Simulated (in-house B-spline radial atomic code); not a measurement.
# Ni¹⁹⁺: excited configurations in jj coupling

Aim: the energies of several excited configurations of Ni¹⁹⁺ above a reference configuration, each from its own self-consistent run.

Program: in-house B-spline radial atomic code version 1. Level of theory: Dirac-Hartree-Fock, average of configuration, Fermi nucleus, basis-set limit. These are calculated values, not measurements, unless marked.

## 1. Starting point

```
element       : nickel (Z = 28)
charge        : +19
electrons     : 9
configuration : 1s2 2s2 2p-2 2p+3
Hamiltonian   : Dirac-Coulomb
nucleus       : Fermi, rms radius 3.776 fm
```

In configurations, a minus sign after the shell means j = l − 1/2 and a plus sign j = l + 1/2; the count of electrons follows.

Settings, as recorded:

```ini
Z = 28
electrons = 9.0
configuration = 1s2 2s2 2p-2 2p+3
hamiltonian = dirac
method = hf
spin_polarised = False
nucleus = fermi
rms_radius = 3.7757
mass_number = 58
atomic_mass = 57.93534165
speed_of_light = 137.035999084
```

The reference is known from an earlier run: -1293.518584 hartree in all. Up to eight levels, counted from the top:

```
orbital  occupation  energy (eV)  <r> (bohr)
  1s1/2           2     -9230.76     0.05396
  2s1/2           2     -1787.06      0.2367
  2p1/2           2     -1668.45      0.2050
  2p3/2           3     -1651.27      0.2078
```

## 2. 1s2 2s1 2p-1 2p+4 6g+1

Settings: those of step 1 with these lines changed.

```diff
@@ -2,3 +2,3 @@
 electrons = 9.0
-configuration = 1s2 2s2 2p-2 2p+3
+configuration = 1s2 2s1 2p-1 2p+4 6g+1
 hamiltonian = dirac
```

Results of the run (chosen fields of its result record, rounded):

```text
{
  "status": "converged",
  "iterations": 7,
  "energy [hartree]": {"total": -1232.77913668, "kinetic": 1254.12555257, "nuclear": -2639.28245413, "coulomb": 184.647529955, "exact_exchange": -32.2697650765},
  "breit [hartree]": {"gaunt": 0.521217, "retardation": -0.04285294, "frequency_dependence": -0.001835223},
  "qed [hartree]": {"self_energy": 0.4175091, "uehling": -0.03694465, "wichmann_kroll": 0.0002599195},
  "recoil [hartree]": 0.00944477,
  "total_with_corrections [hartree]": -1231.91233866,
  "orbitals [hartree, bohr; first row names the columns]": [
    ["name", "occ", "eps", "<r>"],
    ["1s1/2", 2.0, -343.49345, 0.053957],
    ["2s1/2", 1.0, -68.85334, 0.234],
    ["2p1/2", 1.0, -64.550239, 0.20194],
    ["2p3/2", 4.0, -63.613332, 0.20499],
    ["6g9/2", 1.0, -5.5575563, 2.1986]
  ],
  "sum_r [bohr^k]": {"-1": 94.26028, "1": 3.562467, "2": 5.764529},
  "energy_minus_base [hartree]": 60.7394472,
  "energy_minus_base_with_corrections [hartree]": 60.674864
}
```

Wall time 0.46 s (1 thread, shared host).

energy_minus_base is the energy less that of the reference run.

## 3. Configuration 1s2 2s1 2p-1 2p+4 4d+1

Settings: those of step 2 with these lines changed.

```diff
@@ -2,3 +2,3 @@
 electrons = 9.0
-configuration = 1s2 2s1 2p-1 2p+4 6g+1
+configuration = 1s2 2s1 2p-1 2p+4 4d+1
 hamiltonian = dirac
```

Result record:

```text
{
  "status": "converged",
  "iterations": 7,
  "energy [hartree]": {"total": -1240.05424869, "kinetic": 1261.41251821, "nuclear": -2659.35575223, "coulomb": 190.278582035, "exact_exchange": -32.3895967077},
  "breit [hartree]": {"gaunt": 0.5223988, "retardation": -0.04326086, "frequency_dependence": -0.001834317},
  "qed [hartree]": {"self_energy": 0.4174922, "uehling": -0.03694163, "wichmann_kroll": 0.0002598982},
  "recoil [hartree]": 0.00946617,
  "total_with_corrections [hartree]": -1239.18666848,
  "orbitals [hartree, bohr; first row names the columns]": [
    ["name", "occ", "eps", "<r>"],
    ["1s1/2", 2.0, -342.77257, 0.053957],
    ["2s1/2", 1.0, -68.181932, 0.23419],
    ["2p1/2", 1.0, -63.856371, 0.20213],
    ["2p3/2", 4.0, -62.937194, 0.20521],
    ["4d5/2", 1.0, -12.83305, 1.0175]
  ],
  "sum_r [bohr^k]": {"-1": 94.97719, "1": 2.382595, "2": 1.512035},
  "energy_minus_base [hartree]": 53.4643352,
  "energy_minus_base_with_corrections [hartree]": 53.4005342
}
```

Wall time 0.29 s (1 thread, shared host).

## 4. 1s2 2s2 2p-1 2p+3 4d+1

Settings: those of step 3 with these lines changed.

```diff
@@ -2,3 +2,3 @@
 electrons = 9.0
-configuration = 1s2 2s1 2p-1 2p+4 4d+1
+configuration = 1s2 2s2 2p-1 2p+3 4d+1
 hamiltonian = dirac
```

Result record:

```text
{
  "status": "converged",
  "iterations": 7,
  "energy [hartree]": {"total": -1245.13969377, "kinetic": 1268.17721074, "nuclear": -2667.91307578, "coulomb": 187.144616432, "exact_exchange": -32.5484451567},
  "breit [hartree]": {"gaunt": 0.513161, "retardation": -0.03831557, "frequency_dependence": -0.00132843},
  "qed [hartree]": {"self_energy": 0.4385943, "uehling": -0.0387931, "wichmann_kroll": 0.0002728665},
  "recoil [hartree]": 0.009953164,
  "total_with_corrections [hartree]": -1244.25614949,
  "orbitals [hartree, bohr; first row names the columns]": [
    ["name", "occ", "eps", "<r>"],
    ["1s1/2", 2.0, -343.40168, 0.053894],
    ["2s1/2", 2.0, -67.994692, 0.23413],
    ["2p1/2", 1.0, -64.369484, 0.2015],
    ["2p3/2", 3.0, -63.514567, 0.20448],
    ["4d5/2", 1.0, -12.837585, 1.017]
  ],
  "sum_r [bohr^k]": {"-1": 95.28282, "1": 2.40801, "2": 1.522624},
  "energy_minus_base [hartree]": 48.3788901,
  "energy_minus_base_with_corrections [hartree]": 48.3310532
}
```

Run time: 0.28 s. Hardware: 1 thread, shared host.

## 5. Configuration 1s2 2s2 2p-1 2p+3 6s1

Settings: those of step 4 with these lines changed.

```diff
@@ -2,3 +2,3 @@
 electrons = 9.0
-configuration = 1s2 2s2 2p-1 2p+3 4d+1
+configuration = 1s2 2s2 2p-1 2p+3 6s1
 hamiltonian = dirac
```

Result record:

```text
{
  "status": "converged",
  "iterations": 7,
  "energy [hartree]": {"total": -1238.29805521, "kinetic": 1261.38531493, "nuclear": -2648.60026668, "coulomb": 181.38296311, "exact_exchange": -32.4660665733},
  "breit [hartree]": {"gaunt": 0.5130297, "retardation": -0.03807558, "frequency_dependence": -0.001327027},
  "qed [hartree]": {"self_energy": 0.4392079, "uehling": -0.03884501, "wichmann_kroll": 0.0002732304},
  "recoil [hartree]": 0.009923499,
  "total_with_corrections [hartree]": -1237.41386842,
  "orbitals [hartree, bohr; first row names the columns]": [
    ["name", "occ", "eps", "<r>"],
    ["1s1/2", 2.0, -344.12547, 0.053894],
    ["2s1/2", 2.0, -68.698508, 0.23396],
    ["2p1/2", 1.0, -65.088541, 0.20136],
    ["2p3/2", 3.0, -64.216361, 0.20432],
    ["6s1/2", 1.0, -5.9955898, 2.5035]
  ],
  "sum_r [bohr^k]": {"-1": 94.59307, "1": 3.893482, "2": 7.338416},
  "energy_minus_base [hartree]": 55.2205287,
  "energy_minus_base_with_corrections [hartree]": 55.1733342
}
```

It took 0.43 s on 1 thread, shared host.

Radial density 4πr²n(r) and radial functions P(r) = rR(r):

```
r (bohr)      4πr²n   2p3/2    6s1/2
 0.00433      3.052  0.0125   0.0603
 0.00647      5.944  0.0269   0.0839
 0.00966      10.90  0.0571   0.1127
  0.0144      18.27  0.1184   0.1434
  0.0215      26.97  0.2385   0.1671
  0.0321      32.97  0.4586   0.1651
  0.0479      31.21  0.8233   0.1100
  0.0716      23.58  1.3418  -0.0202
   0.107      21.99  1.8922  -0.1954
   0.159      27.63  2.1635  -0.2765
   0.238      22.03  1.8311  -0.0694
   0.355      7.016  0.9983   0.3215
   0.531     0.5789  0.2805   0.1949
   0.792     0.2068  0.0299  -0.4483
    1.18    0.01974  0.0008   0.1402
    1.76     0.1258  0.0000   0.3547
    2.63     0.6991  0.0000  -0.8361
    3.93    0.06883  0.0000  -0.2624
    5.87  2.852e-05  0.0000  -0.0053
    8.76  3.036e-10  0.0000   0.0000
```

Clear maxima of the radial density (full grid of the record): 0.039, 0.16, 0.79, 1.4, 2.6 bohr.

X-ray form factor of the spherical density:

```csv
sinθ/λ (1/Å),f (electrons)
0,9.000
0.1,8.553
0.2,7.944
0.3,7.789
0.4,7.688
0.6,7.165
0.8,6.635
1,5.976
1.4,4.695
1.8,3.556
2.5,2.261
4,1.314
6,0.909
```

## 6. Run with 1s2 2s2 2p-2 2p+2 3s1

Settings: those of step 5 with these lines changed.

```diff
@@ -2,3 +2,3 @@
 electrons = 9.0
-configuration = 1s2 2s2 2p-1 2p+3 6s1
+configuration = 1s2 2s2 2p-2 2p+2 3s1
 hamiltonian = dirac
```

Result record:

```text
{
  "status": "converged",
  "iterations": 7,
  "energy [hartree]": {"total": -1259.04476245, "kinetic": 1283.98990556, "nuclear": -2704.0808627, "coulomb": 195.332070635, "exact_exchange": -34.2858759381},
  "breit [hartree]": {"gaunt": 0.5402157, "retardation": -0.03887332, "frequency_dependence": -0.0009033536},
  "qed [hartree]": {"self_energy": 0.4421143, "uehling": -0.03922194, "wichmann_kroll": 0.0002758776},
  "recoil [hartree]": 0.01009062,
  "total_with_corrections [hartree]": -1258.13106461,
  "orbitals [hartree, bohr; first row names the columns]": [
    ["name", "occ", "eps", "<r>"],
    ["1s1/2", 2.0, -342.39921, 0.053902],
    ["2s1/2", 2.0, -67.318023, 0.2343],
    ["2p1/2", 2.0, -63.403152, 0.20208],
    ["2p3/2", 2.0, -62.820235, 0.20475],
    ["3s1/2", 1.0, -26.11732, 0.57858]
  ],
  "sum_r [bohr^k]": {"-1": 96.57453, "1": 1.968639, "2": 0.7173147},
  "energy_minus_base [hartree]": 34.4738215,
  "energy_minus_base_with_corrections [hartree]": 34.456138
}
```

Wall time 0.2 s (1 thread, shared host).

## 7. Run with 1s2 2s2 2p-1 2p+4

Settings: those of step 6 with these lines changed.

```diff
@@ -2,3 +2,3 @@
 electrons = 9.0
-configuration = 1s2 2s2 2p-2 2p+2 3s1
+configuration = 1s2 2s2 2p-1 2p+4
 hamiltonian = dirac
```

Result record:

```text
{
  "status": "converged",
  "iterations": 8,
  "energy [hartree]": {"total": -1292.84864588, "kinetic": 1315.93039622, "nuclear": -2787.49884455, "coulomb": 217.025570406, "exact_exchange": -38.3057679585},
  "breit [hartree]": {"gaunt": 0.5531481, "retardation": -0.04443051, "frequency_dependence": -0.001725265},
  "qed [hartree]": {"self_energy": 0.4380524, "uehling": -0.03866574, "wichmann_kroll": 0.0002719866},
  "recoil [hartree]": 0.01006334,
  "total_with_corrections [hartree]": -1291.93193152,
  "orbitals [hartree, bohr; first row names the columns]": [
    ["name", "occ", "eps", "<r>"],
    ["1s1/2", 2.0, -339.31154, 0.053956],
    ["2s1/2", 2.0, -65.694639, 0.23669],
    ["2p1/2", 1.0, -61.553225, 0.20473],
    ["2p3/2", 4.0, -60.640814, 0.20785]
  ],
  "sum_r [bohr^k]": {"-1": 99.55374, "1": 1.617396, "2": 0.4004897},
  "energy_minus_base [hartree]": 0.669938021,
  "energy_minus_base_with_corrections [hartree]": 0.655271142
}
```

Run time: 0.19 s. Hardware: 1 thread, shared host.

## 8. All configurations in order

| net move | configuration | energy above the reference (eV) | with Breit, QED, recoil (eV) | largest <r> (bohr) |
| --- | --- | --- | --- | --- |
| 2p1/2 → 2p3/2 | 1s2 2s2 2p-1 2p+4 | 18.230 | 17.831 | 0.237 |
| 2p3/2 → 3s | 1s2 2s2 2p-2 2p+2 3s1 | 938.08 | 937.60 | 0.579 |
| 2p1/2 → 4d5/2 | 1s2 2s2 2p-1 2p+3 4d+1 | 1316.46 | 1315.15 | 1.02 |
| 2p1/2, 2s → 2p3/2, 4d5/2 | 1s2 2s1 2p-1 2p+4 4d+1 | 1454.84 | 1453.10 | 1.02 |
| 2p1/2 → 6s | 1s2 2s2 2p-1 2p+3 6s1 | 1502.63 | 1501.34 | 2.50 |
| 2p1/2, 2s → 2p3/2, 6g9/2 | 1s2 2s1 2p-1 2p+4 6g+1 | 1652.80 | 1651.05 | 2.20 |

What this shows: The energies run from 18.230 eV (2p1/2 → 2p3/2) to 1652.80 eV (2p1/2, 2s → 2p3/2, 6g9/2). These are averages over configurations, without correlation, not spectroscopic levels.
